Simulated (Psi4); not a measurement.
# One shape, several levels: doublet [BI3]+

We compute a comparison of 5 runs (U-r2SCAN/def2-SVP, UB3LYP/def2-SVP, UBHLYP/def2-SVP, UM06-2X/def2-SVP, UM06-L/def2-SVP) of doublet [BI3]+. 

The calculation is run with Psi4 1.11.

2 further runs of the same task are left out: 2 set aside as unsound or not needed.

## (1) The molecule

[BI3]+ has 4 atoms, charge +1, and is taken as a doublet. SMILES of the parent species: `IB(I)I`. The coordinates come from a PBE0-D4/def2-TZVP relaxation. That shape belongs to the parent species and isn't relaxed for this state.

Bond lengths: I1–B2 2.110 Å, B2–I3 2.110 Å, B2–I4 2.110 Å. Angles: I1–B2–I3 120.0°, I1–B2–I4 120.0°, I3–B2–I4 120.0°.

## (2) Energy and gradient at U-r2SCAN/def2-SVP (core potential) (run 1)

calc.inp

```
memory 1600 MB

molecule system {
  1 2
  I
  B 1 R2
  I 2 R3 1 A3
  I 2 R4 3 A4 1 D4

  R2 = 2.110419
  R3 = 2.110334
  A3 = 119.99795
  R4 = 2.110401
  A4 = 119.99842
  D4 = 179.99477
  units angstrom
  symmetry c1
  no_reorient
  no_com
}

set reference uks
set puream true
set e_convergence 1e-09
set d_convergence 1e-08
set scf_type pk
set dft_radial_points 99
set dft_spherical_points 590
set maxiter 200

gradient('r2scan/def2-SVP')
```

The run is started by

```sh
$ psi4 calc.inp calc.out -n 1
```

calc.out:

```text
[...]
    !!!  WARNING: ECP capability is in beta. Please check occupations closely.  !!!
[...]
  Running in c1 symmetry.
[...]
  Nuclear repulsion =  365.474882942670149
[...]
  Multiplicity = 2
[...]
  Nalpha       = 40
  Nbeta        = 39
[...]
    Number of basis functions: 92
[...]
   @UKS iter   1:  -917.80650163203086   -7.65975e+00   6.53959e-03 DIIS/ADIIS
[...]
   @UKS iter  14:  -918.00783163782557   -1.34150e-11   7.57907e-09 DIIS
[...]
   @S^2 Observed:                7.521417930E-01
[...]
    Orbital Energies [Eh]
    ---------------------
    Alpha Occupied:
       1A     -7.008955     2A     -7.008949     3A     -7.008949
       4A     -6.949617     5A     -5.027156     6A     -5.027151
       7A     -5.027151     8A     -5.022738     9A     -5.022732
      10A     -5.022731    11A     -5.017222    12A     -5.017216
      13A     -5.017216    14A     -2.080270    15A     -2.080186
      16A     -2.080183    17A     -2.079055    18A     -2.079051
      19A     -2.078926    20A     -2.074352    21A     -2.074300
      22A     -2.074296    23A     -2.070746    24A     -2.070742
      25A     -2.070734    26A     -2.070012    27A     -2.069986
      28A     -2.069982    29A     -0.921118    30A     -0.880619
      31A     -0.880615    32A     -0.645059    33A     -0.555046
      34A     -0.555044    35A     -0.504234    36A     -0.469546
[...]
  @UKS Final Energy:  -918.00783163782557
   => Energetics <=
    Nuclear Repulsion Energy =            365.4748829426701491
    One-Electron Energy =               -2300.0671560760692955
    Two-Electron Energy =                1087.3748856781410268
    DFT Exchange-Correlation Energy =     -70.7904441825674411
    Empirical Dispersion Energy =           0.0000000000000000
    VV10 Nonlocal Energy =                  0.0000000000000000
    Total Energy =                       -918.0078316378255749
[...]
 Multipole Moments:
 ------------------------------------------------------------------------------------
     Multipole            Electronic (a.u.)      Nuclear  (a.u.)        Total (a.u.)
 ------------------------------------------------------------------------------------
 L = 1.  Multiply by 2.5417464519 to convert [e a0] to [Debye]
 Dipole X            :         -0.0002997            0.0002892           -0.0000105
 Dipole Y            :         -0.0001725            0.0000808           -0.0000917
 Dipole Z            :          0.0000427            0.0000019            0.0000446
 Magnitude           :                                                    0.0001025
[...]
  -Total Gradient:
     Atom            X                  Y                   Z
    ------   -----------------  -----------------  -----------------
       1       -0.000001236758     0.000013362025    -0.001184899141
       2        0.000003836042    -0.000015203803     0.000010300716
       3       -0.000001258749    -0.001012528894     0.000587674357
       4       -0.000001322361     0.001017011863     0.000595014371
[...]
```

Run time: 42 s. Hardware: 1 thread of Intel Xeon Platinum 8488C (Sapphire Rapids), shared host; peak memory 0.86 GiB.

## (3) Energy and forces at UB3LYP/def2-SVP (core potential) (run 2)

input.in

```
memory 1.6 GB

molecule mol {
  1 2
  I     -1.308500    -0.295200     1.615600
  B      0.013900    -0.015100    -0.005100
  I      1.876800    -1.006300    -0.030300
  I     -0.526500     1.256300    -1.600500
  units angstrom
  symmetry c1
  no_reorient
  no_com
}

set reference uks
set puream true
set e_convergence 1e-09
set d_convergence 1e-08
set scf_type pk
set dft_radial_points 99
set dft_spherical_points 590
set maxiter 200

energy_value, wavefunction = gradient("b3lyp/def2-SVP", return_wfn=True)
oeprop(wavefunction, "WIBERG_LOWDIN_INDICES", "QUADRUPOLE", "MAYER_INDICES", title="B3LYP")
print_variables()
```

The run is started by

```sh
$ psi4 -n 1 input.in input.out
```

input.out:

```text
[...]
    !!!  WARNING: ECP capability is in beta. Please check occupations closely.  !!!
[...]
  Running in c1 symmetry.
[...]
  Nuclear repulsion =  365.474936253031046
[...]
  Multiplicity = 2
[...]
  Nalpha       = 40
  Nbeta        = 39
[...]
    Number of basis functions: 92
[...]
   @UKS iter   1:  -917.76651137533202   -7.79327e+00   6.12626e-03 DIIS/ADIIS
[...]
   @UKS iter  16:  -917.95404992940473   -1.47793e-12   6.81659e-09 DIIS
[...]
   @S^2 Observed:                7.522831170E-01
[...]
    Orbital Energies [Eh]
    ---------------------
    Alpha Occupied:
       1A     -7.066195     2A     -7.065990     3A     -7.065985
       4A     -7.065940     5A     -5.087585     6A     -5.087579
       7A     -5.087578     8A     -5.083876     9A     -5.083869
      10A     -5.083868    11A     -5.077840    12A     -5.077832
      13A     -5.077832    14A     -2.137631    15A     -2.137566
      16A     -2.137562    17A     -2.136393    18A     -2.136388
      19A     -2.136282    20A     -2.131519    21A     -2.131476
      22A     -2.131471    23A     -2.127945    24A     -2.127938
      25A     -2.127938    26A     -2.127154    27A     -2.127140
      28A     -2.127136    29A     -0.954332    30A     -0.914058
      31A     -0.914054    32A     -0.667625    33A     -0.574997
      34A     -0.574994    35A     -0.523743    36A     -0.487905
[...]
  @UKS Final Energy:  -917.95404992940473
   => Energetics <=
    Nuclear Repulsion Energy =            365.4749362530310464
    One-Electron Energy =               -2300.1062227904039901
    Two-Electron Energy =                1074.0033182382667292
    DFT Exchange-Correlation Energy =     -57.3260816302986029
    Empirical Dispersion Energy =           0.0000000000000000
    VV10 Nonlocal Energy =                  0.0000000000000000
    Total Energy =                       -917.9540499294048459
[...]
  -Total Gradient:
     Atom            X                  Y                   Z
    ------   -----------------  -----------------  -----------------
       1        0.001090437273     0.000235506157    -0.001341137999
       2        0.000013241757    -0.000009094994    -0.000004622630
       3       -0.001553272082     0.000828278865     0.000020741438
       4        0.000453165533    -0.001055456795     0.001323080865
[...]
 Multipole Moments:
 ------------------------------------------------------------------------------------
     Multipole            Electronic (a.u.)      Nuclear  (a.u.)        Total (a.u.)
 ------------------------------------------------------------------------------------
 L = 1.  Multiply by 2.5417464519 to convert [e a0] to [Debye]
 Dipole X            :         -2.0796658            2.1060998            0.0264340
 Dipole Y            :          2.2495470           -2.2780648           -0.0285179
 Dipole Z            :          0.7567067           -0.7662839           -0.0095772
 Magnitude           :                                                    0.0400468
 L = 2.  Multiply by 1.3450342976 to convert [e a0^2] to [Debye ang]
 Quadrupole XX       :       -542.2370140          492.0741088          -50.1629052
 Quadrupole XY       :        188.9835016         -193.1801952           -4.1966936
[...]
```

Wall time 29 s (1 thread of Intel Xeon Platinum 8488C (Sapphire Rapids), shared host); peak memory 0.76 GiB.

Runs 3 to 4 aren't shown in full; the table further down has their settings and results.

## (4) A single-point energy at UM06-L/def2-SVP (core potential) (run 5)

input.inp

```
memory 1600 mb

molecule {
  1 2
  I     -1.308500    -0.295200     1.615600
  B      0.013900    -0.015100    -0.005100
  I      1.876800    -1.006300    -0.030300
  I     -0.526500     1.256300    -1.600500
  symmetry c1
}

set globals {
  basis                def2-SVP
  reference            uks
  puream               true
  e_convergence        1e-09
  d_convergence        1e-08
  scf_type             pk
  dft_radial_points    99
  dft_spherical_points 590
  maxiter              200
}

E, wfn = energy("m06-l", return_wfn=True)
oeprop(wfn, "WIBERG_LOWDIN_INDICES", "DIPOLE", "LOWDIN_CHARGES")
```

The run is started by

```sh
$ psi4 input.inp input.out -n 1
```

input.out:

```text
[...]
    !!!  WARNING: ECP capability is in beta. Please check occupations closely.  !!!
[...]
  Running in c1 symmetry.
[...]
  Nuclear repulsion =  365.474936253031046
[...]
  Multiplicity = 2
[...]
  Nalpha       = 40
  Nbeta        = 39
[...]
    Number of basis functions: 92
[...]
   @UKS iter   1:  -917.97480311907270   -7.43622e+00   6.65530e-03 DIIS/ADIIS
[...]
   @UKS iter  15:  -918.19126944731227   -1.46656e-11   8.00486e-09 DIIS
[...]
   @S^2 Observed:                7.523837624E-01
[...]
    Orbital Energies [Eh]
    ---------------------
    Alpha Occupied:
       1A     -6.985702     2A     -6.985695     3A     -6.985694
       4A     -6.939730     5A     -5.019565     6A     -5.019559
       7A     -5.019558     8A     -5.015081     9A     -5.015074
      10A     -5.015073    11A     -5.010203    12A     -5.010195
      13A     -5.010195    14A     -2.092661    15A     -2.092595
      16A     -2.092592    17A     -2.092324    18A     -2.092320
      19A     -2.092216    20A     -2.088020    21A     -2.087980
      22A     -2.087975    23A     -2.084611    24A     -2.084605
      25A     -2.084598    26A     -2.083938    27A     -2.083914
      28A     -2.083910    29A     -0.903632    30A     -0.862410
      31A     -0.862407    32A     -0.632546    33A     -0.542391
      34A     -0.542390    35A     -0.492879    36A     -0.456165
[...]
  @UKS Final Energy:  -918.19126944731227
   => Energetics <=
    Nuclear Repulsion Energy =            365.4749362530310464
    One-Electron Energy =               -2299.3329746552039978
    Two-Electron Energy =                1086.6205298707955080
    DFT Exchange-Correlation Energy =     -70.9537609159348079
    Empirical Dispersion Energy =           0.0000000000000000
    VV10 Nonlocal Energy =                  0.0000000000000000
    Total Energy =                       -918.1912694473122656
[...]
 Multipole Moments:
 ------------------------------------------------------------------------------------
     Multipole            Electronic (a.u.)      Nuclear  (a.u.)        Total (a.u.)
 ------------------------------------------------------------------------------------
 L = 1.  Multiply by 2.5417464519 to convert [e a0] to [Debye]
 Dipole X            :          0.0002710           -0.0001733            0.0000977
 Dipole Y            :          0.0001355           -0.0001733           -0.0000378
 Dipole Z            :          0.0001783           -0.0001733            0.0000049
 Magnitude           :                                                    0.0001049
[...]
```

Run time: 25 s. Hardware: 1 thread of Intel Xeon Platinum 8488C (Sapphire Rapids), shared host; peak memory 0.88 GiB.

## (5) All runs side by side

```tsv
run	level	task	energy (Eh)	HOMO energy (eV)	LUMO energy (eV)	⟨S²⟩	wall time
1	U-r2SCAN/def2-SVP (core potential)	gradient	-918.007832	-12.16	-11.49	0.752	42 s
2	UB3LYP/def2-SVP (core potential)	gradient	-917.954050	-12.60	-11.03	0.752	29 s
3	UBHLYP/def2-SVP (core potential)	energy	-917.496943	-13.38	-10.51	0.756	14 s
4	UM06-2X/def2-SVP (core potential)	gradient	-917.412694	-13.69	-10.74	0.755	51 s
5	UM06-L/def2-SVP (core potential)	energy	-918.191269	-11.81	-11.16	0.752	25 s
```

## (6) Summary of results

| quantity | value |
| --- | --- |
| run 5: total energy | -918.19127 Eh |
| run 5: HOMO energy (highest over α and β) | -11.81 eV |
| run 5: LUMO energy (lowest over α and β) | -11.16 eV |
| run 5: ⟨S²⟩ | 0.752 |

**Reading.** Totals of different functionals can't be ranked against each other. All runs together took 2.7 min, the longest 51 s.
